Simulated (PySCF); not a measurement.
# TcBr₂F₅ (-2): ligand-field states

Aim: compute the ligand-field states of TcBr₂F₅ (-2).

Computed with PySCF 2.14.0 and routines of our own; the level stands in each step. Atoms count from 0.

## Step 1: The system as given

8 atoms, charge -2, states of the metal's open shell are computed; geometry from: model geometry, bond lengths from ionic radii.

## Step 2: Ligand-field states: state-averaged CASSCF in water

What the job is given:

```
{"job": {"kind": "lf", "basis": {"metal": "x2c-TZVPall", "ligand": "x2c-SVPall"}, "nevpt": true, "solvent": "water"}, "charge": -2, "metal": "Tc", "open_shell": "d2"}
Tc     0.000000     0.000000     0.000000
Br     0.000000     0.000000     2.520000
Br     0.000000     0.000000    -2.520000
F      1.960000     0.000000     0.000000
F      0.605673     1.864071     0.000000
F     -1.585673     1.152059     0.000000
F     -1.585673    -1.152059     0.000000
F      0.605673    -1.864071     0.000000
```

Method: state-averaged CASSCF of the metal d shell, SC-NEVPT2 on the averaged canonical orbitals, state-interaction spin-orbit coupling.

Run with:

```bash
$ OMP_NUM_THREADS=1 python lf_run.py task.json out
```

The driver reads the jobs from task.json and runs them one after another.

Output:

```text
basis functions 197, electrons 160, active (2e, 5o)
stage 1: DIIS on the effective Fock matrix, level shift 0.30
cycle   1  E = -9985.4730907677  dE = -9.985e+03  max|g| = 1.764e+00
cycle   2  E = -9985.6938967150  dE = -2.208e-01  max|g| = 1.275e+00
cycle   3  E = -9987.8829179746  dE = -2.189e+00  max|g| = 6.609e-01
cycle   4  E = -9986.6486894942  dE =  1.234e+00  max|g| = 1.306e+00
cycle   5  E = -9986.4784729943  dE =  1.702e-01  max|g| = 1.290e+00
cycle   6  E = -9985.9738797899  dE =  5.046e-01  max|g| = 1.449e+00
cycle   7  E = -9985.5598330938  dE =  4.140e-01  max|g| = 1.550e+00
cycle   8  E = -9985.7927224507  dE = -2.329e-01  max|g| = 1.046e+00
cycle   9  E = -9986.2303495884  dE = -4.376e-01  max|g| = 8.213e-01
cycle  10  E = -9986.8627667359  dE = -6.324e-01  max|g| = 1.060e+00
cycle  11  E = -9987.7326364681  dE = -8.699e-01  max|g| = 8.549e-01
cycle  12  E = -9988.2280742028  dE = -4.954e-01  max|g| = 4.727e-01
cycle  13  E = -9988.4518976770  dE = -2.238e-01  max|g| = 1.470e-01
cycle  14  E = -9988.4527916871  dE = -8.940e-04  max|g| = 2.479e-01
cycle  15  E = -9988.4301301450  dE =  2.266e-02  max|g| = 2.340e-01
stage 2: quasi-Newton rotations from the point of smallest gradient
cycle  17  E = -9988.4688601759  dE = -1.696e-02  max|g| = 1.695e-01
cycle  18  E = -9988.5107298234  dE = -4.187e-02  max|g| = 2.401e-02
cycle  19  E = -9988.5128834609  dE = -2.154e-03  max|g| = 1.165e-02
cycle  20  E = -9988.5134682760  dE = -5.848e-04  max|g| = 3.759e-03
cycle  21  E = -9988.5135227539  dE = -5.448e-05  max|g| = 1.430e-03
cycle  22  E = -9988.5135292215  dE = -6.468e-06  max|g| = 4.768e-04
cycle  23  E = -9988.5135298611  dE = -6.396e-07  max|g| = 1.965e-04
cycle  24  E = -9988.5135299483  dE = -8.725e-08  max|g| = 8.410e-05
cycle  25  E = -9988.5135299564  dE = -8.025e-09  max|g| = 1.749e-05
cycle  26  E = -9988.5135299575  dE = -1.113e-09  max|g| = 9.306e-06
converged average energy = -9988.5135299575

 mult deg   label        CASSCF/cm-1   NEVPT2/cm-1
   3   1   3A2'                0.0           0.0
   1   2   1E2'            10164.5        8660.7
   1   1   1A1'            18406.0       15711.3
   3   2   3E1''           23552.6       26551.2
   3   2   3E2''           23067.5       26696.8
   3   2   3E1''           33402.6       32130.3
   1   2   1E1''           31490.6       33320.3
   1   2   1E1''           36229.0       34667.3
   1   2   1E2''           36003.1       37132.8
   3   1   3F              48923.8       52972.3
   3   1   3F              48926.8       52975.4
   1   1   1D              58159.9       59177.5
   1   1   1D              58163.1       59180.4
   3   1   3A2'            55155.9       59615.4
   1   1   1A1'            60859.6       59676.0
   1   2   1E1'            61159.7       64588.8
   1   1   1A1'            75147.9       70040.0

spin-orbit levels / cm-1
      0.00  x1  3A2' 0.99
     76.56  x2  3A2' 1.00
   8703.70  x1  1E2' 1.00
   8704.02  x1  1E2' 1.00
  15835.16  x1  1A1' 0.99
  25412.90  x1  3E2'' 1.00
  25412.91  x1  3E2'' 1.00
  26231.35  x1  3E1'' 1.00
  26251.50  x1  3E1'' 1.00
  26477.89  x1  3E1'' 0.97
  26477.97  x1  3E1'' 0.97
  26797.53  x1  3E2'' 1.00
  26797.91  x1  3E2'' 1.00
  27111.26  x2  3E1'' 1.00
  28246.69  x2  3E2'' 1.00
  31778.27  x1  3E1'' 1.00
  31779.36  x1  3E1'' 0.79 1E1'' 0.20
  31780.30  x1  3E1'' 0.79 1E1'' 0.20
  31791.62  x1  3E1'' 0.99
  32732.20  x2  3E1'' 1.00
  34020.16  x1  1E1'' 0.77 3E1'' 0.21
  34020.51  x1  1E1'' 0.77 3E1'' 0.21
  34854.81  x1  1E1'' 0.99
  34856.03  x1  1E1'' 0.99
  37256.18  x1  1E2'' 1.00
  37256.63  x1  1E2'' 1.00
  52243.05  x2  3F 0.50 3F 0.50
  53010.77  x1  3F 0.98
  53013.74  x1  3F 0.98
  54063.38  x2  3F 0.50 3F 0.50
```

It took 30 s on 1 thread of Intel Xeon 6975P-C, shared host; peak memory 0.6 GiB.

Warnings kept with the result: strongly covalent, metal-shell active space is small for this complex.

In short:

```tsv
quantity	value
spin-orbit constant ζ	826 cm⁻¹
```

Powder susceptibility:

```tsv
T (K)	χT (cm³ K/mol)	μ(eff)
2	0.033	0.51
5	0.082	0.81
10	0.164	1.15
20	0.328	1.62
30	0.480	1.96
50	0.688	2.35
75	0.806	2.54
100	0.858	2.62
150	0.900	2.68
200	0.916	2.71
250	0.925	2.72
300	0.931	2.73
```

The fields below are evaluated on a grid from the run's orbitals.

The spin density lies nearest to Tc0 82 %.

## Step 3: Ligand-field states: state-averaged CASSCF (shift 0.1) in water

Settings changed since step 2:

```diff
@@ -1,2 +1,2 @@
-{"job": {"kind": "lf", "basis": {"metal": "x2c-TZVPall", "ligand": "x2c-SVPall"}, "nevpt": true, "solvent": "water"}, "charge": -2, "metal": "Tc", "open_shell": "d2"}
+{"job": {"kind": "lf", "basis": {"metal": "x2c-TZVPall", "ligand": "x2c-SVPall"}, "nevpt": true, "solvent": "water", "shift": 0.1}, "charge": -2, "metal": "Tc", "open_shell": "d2"}
 Tc     0.000000     0.000000     0.000000
```

With the program's defaults for keys left out, this is: state-averaged CASSCF of the metal d shell, SC-NEVPT2 on the averaged canonical orbitals, state-interaction spin-orbit coupling.

Output:

```text
basis functions 197, electrons 160, active (2e, 5o)
stage 1: DIIS on the effective Fock matrix, level shift 0.10
cycle   1  E = -9985.4730907677  dE = -9.985e+03  max|g| = 1.764e+00
cycle   2  E = -9985.6114038703  dE = -1.383e-01  max|g| = 1.986e+00
cycle   3  E = -9988.1029260632  dE = -2.492e+00  max|g| = 6.036e-01
cycle   4  E = -9986.5250940191  dE =  1.578e+00  max|g| = 1.464e+00
cycle   5  E = -9986.3377232359  dE =  1.874e-01  max|g| = 1.164e+00
cycle   6  E = -9986.4658395647  dE = -1.281e-01  max|g| = 1.143e+00
cycle   7  E = -9986.8107414795  dE = -3.449e-01  max|g| = 1.217e+00
cycle   8  E = -9987.1565966067  dE = -3.459e-01  max|g| = 7.749e-01
cycle   9  E = -9987.3604658954  dE = -2.039e-01  max|g| = 6.267e-01
cycle  10  E = -9987.5770283115  dE = -2.166e-01  max|g| = 5.553e-01
cycle  11  E = -9987.8348066212  dE = -2.578e-01  max|g| = 3.265e-01
...
cycle  38  E = -9988.5050609202  dE = -2.104e-02  max|g| = 6.839e-02
cycle  39  E = -9988.5105978103  dE = -5.537e-03  max|g| = 3.714e-02
cycle  40  E = -9988.5133242285  dE = -2.726e-03  max|g| = 7.709e-03
cycle  41  E = -9988.5134651901  dE = -1.410e-04  max|g| = 4.123e-03
cycle  42  E = -9988.5135194919  dE = -5.430e-05  max|g| = 2.215e-03
cycle  43  E = -9988.5135290786  dE = -9.587e-06  max|g| = 5.758e-04
cycle  44  E = -9988.5135298273  dE = -7.487e-07  max|g| = 2.500e-04
cycle  45  E = -9988.5135299439  dE = -1.166e-07  max|g| = 6.143e-05
cycle  46  E = -9988.5135299553  dE = -1.143e-08  max|g| = 2.679e-05
cycle  47  E = -9988.5135299574  dE = -2.061e-09  max|g| = 1.046e-05
cycle  48  E = -9988.5135299576  dE = -2.819e-10  max|g| = 2.510e-06
converged average energy = -9988.5135299576

 mult deg   label        CASSCF/cm-1   NEVPT2/cm-1
   3   1   3A2'                0.0           0.0
   1   2   1E2'            10164.5        8660.7
   1   1   1A1'            18406.0       15711.2
   3   2   3E1''           23552.6       26551.0
   3   2   3E2''           23067.5       26696.7
   3   2   3E1''           33402.5       32130.2
   1   2   1E1''           31490.6       33320.1
   1   2   1E1''           36228.9       34667.2
   1   2   1E2''           36003.2       37132.7
   3   1   3F              48923.8       52972.1
   3   1   3F              48926.6       52975.2
   1   1   1D              58159.9       59177.3
   1   1   1D              58162.9       59180.2
   3   1   3A2'            55156.0       59615.3
   1   1   1A1'            60859.3       59675.7
   1   2   1E1'            61159.8       64588.6
   1   1   1A1'            75147.8       70040.1

spin-orbit levels / cm-1
      0.00  x1  3A2' 0.99
     76.56  x2  3A2' 1.00
   8703.67  x1  1E2' 1.00
   8704.00  x1  1E2' 1.00
  15835.10  x1  1A1' 0.99
  25412.81  x1  3E2'' 1.00
  25412.82  x1  3E2'' 1.00
  26231.21  x1  3E1'' 1.00
  26251.36  x1  3E1'' 1.00
  26477.77  x1  3E1'' 0.97
  26477.81  x1  3E1'' 0.97
  26797.44  x1  3E2'' 1.00
  26797.83  x1  3E2'' 1.00
  27111.13  x2  3E1'' 1.00
  28246.61  x2  3E2'' 1.00
  31778.15  x1  3E1'' 1.00
  31779.23  x1  3E1'' 0.79 1E1'' 0.20
  31780.18  x1  3E1'' 0.79 1E1'' 0.20
  31791.50  x1  3E1'' 0.99
  32732.08  x2  3E1'' 1.00
  34020.06  x1  1E1'' 0.77 3E1'' 0.21
  34020.39  x1  1E1'' 0.77 3E1'' 0.21
  34854.69  x1  1E1'' 0.99
  34855.95  x1  1E1'' 0.99
  37256.06  x1  1E2'' 1.00
  37256.54  x1  1E2'' 1.00
  52242.81  x2  3F 0.50 3F 0.50
  53010.54  x1  3F 0.98
  53013.50  x1  3F 0.98
  54063.14  x2  3F 0.50 3F 0.50
```

It took 45 s on 1 thread of Intel Xeon 6975P-C, shared host; peak memory 0.6 GiB.

Warnings kept with the result: strongly covalent, metal-shell active space is small for this complex.

In short:

```tsv
quantity	value
spin-orbit constant ζ	826 cm⁻¹
```

Powder susceptibility:

```tsv
T (K)	χT (cm³ K/mol)	μ(eff)
2	0.033	0.51
20	0.328	1.62
100	0.858	2.62
300	0.931	2.73
```

## Step 4: Ligand-field states: state-averaged CASSCF (basis x2c-TZVPall on the metal and heavy donors, x2c-SVPall on the rest) in water

What the job is given:

```
{"job": {"kind": "lf", "basis": {"metal": "x2c-TZVPall", "ligand": "x2c-SVPall", "heavy": 1}, "nevpt": true, "solvent": "water"}, "charge": -2, "metal": "Tc", "open_shell": "d2"}
Tc     0.000000     0.000000     0.000000
Br     0.000000     0.000000     2.520000
Br     0.000000     0.000000    -2.520000
F      1.960000     0.000000     0.000000
F      0.605673     1.864071     0.000000
F     -1.585673     1.152059     0.000000
F     -1.585673    -1.152059     0.000000
F      0.605673    -1.864071     0.000000
```

Level: state-averaged CASSCF of the metal d shell, SC-NEVPT2 on the averaged canonical orbitals, state-interaction spin-orbit coupling.

Output:

```text
basis functions 229, electrons 160, active (2e, 5o)
stage 1: DIIS on the effective Fock matrix, level shift 0.30
cycle   1  E = -9985.6805455409  dE = -9.986e+03  max|g| = 1.520e+00
cycle   2  E = -9986.2373118784  dE = -5.568e-01  max|g| = 1.798e+00
cycle   3  E = -9988.5277306552  dE = -2.290e+00  max|g| = 7.289e-01
cycle   4  E = -9987.3801529981  dE =  1.148e+00  max|g| = 1.377e+00
cycle   5  E = -9987.3955772269  dE = -1.542e-02  max|g| = 1.230e+00
cycle   6  E = -9987.0143160361  dE =  3.813e-01  max|g| = 1.370e+00
cycle   7  E = -9986.7175719622  dE =  2.967e-01  max|g| = 1.384e+00
cycle   8  E = -9986.6356386337  dE =  8.193e-02  max|g| = 1.004e+00
cycle   9  E = -9986.7709343063  dE = -1.353e-01  max|g| = 7.904e-01
cycle  10  E = -9987.1129255469  dE = -3.420e-01  max|g| = 1.060e+00
cycle  11  E = -9987.6246351647  dE = -5.117e-01  max|g| = 1.332e+00
...
cycle  33  E = -9989.4260130635  dE = -2.357e-02  max|g| = 8.219e-02
cycle  35  E = -9989.4320748183  dE = -6.062e-03  max|g| = 2.981e-02
cycle  36  E = -9989.4334833730  dE = -1.409e-03  max|g| = 1.420e-02
cycle  37  E = -9989.4338115695  dE = -3.282e-04  max|g| = 8.204e-03
cycle  38  E = -9989.4338887330  dE = -7.716e-05  max|g| = 1.885e-03
cycle  39  E = -9989.4339009504  dE = -1.222e-05  max|g| = 8.500e-04
cycle  40  E = -9989.4339038329  dE = -2.882e-06  max|g| = 3.956e-04
cycle  41  E = -9989.4339040283  dE = -1.954e-07  max|g| = 1.791e-04
cycle  42  E = -9989.4339040881  dE = -5.978e-08  max|g| = 6.444e-05
cycle  43  E = -9989.4339040962  dE = -8.111e-09  max|g| = 2.213e-05
cycle  44  E = -9989.4339040973  dE = -1.115e-09  max|g| = 8.182e-06
converged average energy = -9989.4339040973

 mult deg   label        CASSCF/cm-1   NEVPT2/cm-1
   3   1   3A2'                0.0           0.0
   1   2   1E2'            10200.5        8668.2
   1   1   1A1'            18450.8       15735.1
   3   2   3E1''           23469.8       26454.3
   3   2   3E2''           22814.0       26631.0
   3   2   3E1''           33497.2       31813.4
   1   2   1E1''           31326.5       33282.5
   1   2   1E1''           36409.4       34253.1
   1   2   1E2''           35785.9       37074.9
   3   1   3F              48966.6       52604.6
   3   1   3F              48969.4       52607.5
   1   1   1D              58190.8       58768.7
   1   1   1D              58193.7       58771.5
   3   1   3A2'            54678.8       59440.0
   1   1   1A1'            60969.0       59457.9
   1   2   1E1'            60678.0       64414.6
   1   1   1A1'            75128.1       69236.4

spin-orbit levels / cm-1
      0.00  x1  3A2' 0.99
     76.34  x2  3A2' 1.00
   8710.49  x1  1E2' 1.00
   8710.82  x1  1E2' 1.00
  15856.67  x1  1A1' 0.99
  25347.76  x1  3E2'' 1.00
  25347.77  x1  3E2'' 1.00
  26136.04  x1  3E1'' 1.00
  26156.67  x1  3E1'' 1.00
  26373.69  x1  3E1'' 0.97
  26373.78  x1  3E1'' 0.97
  26731.67  x1  3E2'' 1.00
  26732.05  x1  3E2'' 1.00
  27012.63  x2  3E1'' 1.00
  28180.75  x2  3E2'' 1.00
  31459.63  x1  3E1'' 1.00
  31474.17  x1  3E1'' 0.99
  31534.27  x1  3E1'' 0.83 1E1'' 0.16
  31535.28  x1  3E1'' 0.83 1E1'' 0.16
  32418.40  x2  3E1'' 1.00
  33918.23  x1  1E1'' 0.81 3E1'' 0.17
  33918.55  x1  1E1'' 0.81 3E1'' 0.17
  34440.52  x1  1E1'' 0.98
  34441.78  x1  1E1'' 0.98
  37198.01  x1  1E2'' 1.00
  37198.47  x1  1E2'' 1.00
  51876.20  x2  3F 0.50 3F 0.50
  52643.27  x1  3F 0.98
  52646.09  x1  3F 0.98
  53697.79  x2  3F 0.50 3F 0.50
```

Wall time 58 s (1 thread of Intel Xeon 6975P-C, shared host); peak memory 0.7 GiB.

Warnings kept with the result: strongly covalent, metal-shell active space is small for this complex.

From this job:

```tsv
quantity	value
spin-orbit constant ζ	828 cm⁻¹
```

Powder susceptibility:

```tsv
T (K)	χT (cm³ K/mol)	μ(eff)
2	0.033	0.51
20	0.328	1.62
100	0.858	2.62
300	0.930	2.73
```

## Step 5: The runs side by side

From the NEVPT2 states (cm⁻¹; the spread is that of the fitted one-electron ligand-field levels):

```tsv
step	setting	ground state	next state	orbital spread	Racah B	ζ	μ(eff), 300 K
2	as given	3A2'	1E2' at 8661	26462	492	826	2.73
3	shift 0.1	3A2'	1E2' at 8661	26462	492	826	2.73
4	basis x2c-TZVPall on the metal and heavy donors, x2c-SVPall on the rest	3A2'	1E2' at 8668	26282	486	828	2.73
```

## Step 6: Results

| quantity | value |
| --- | --- |
| spin-orbit constant ζ (step 2, state-averaged CASSCF in water) | 826 cm⁻¹ |
| ground multiplicity, μ(eff) at 300 K (step 2, 7 donors at 1.96 to 2.52 Å) | 3, 2.73 μB |
| ground multiplicity, μ(eff) at 300 K (step 3, 7 donors at 1.96 to 2.52 Å) | 3, 2.73 μB |
| ground multiplicity, μ(eff) at 300 K (step 4, 7 donors at 1.96 to 2.52 Å) | 3, 2.73 μB |

**Reading.** In step 2, χT goes from 0.03 at 2 K to 0.93 cm³ K/mol at 300 K, as higher levels fill or mix in. The bonding is strongly covalent, and an active space of the metal's shell alone is small for it, so these values are rough.
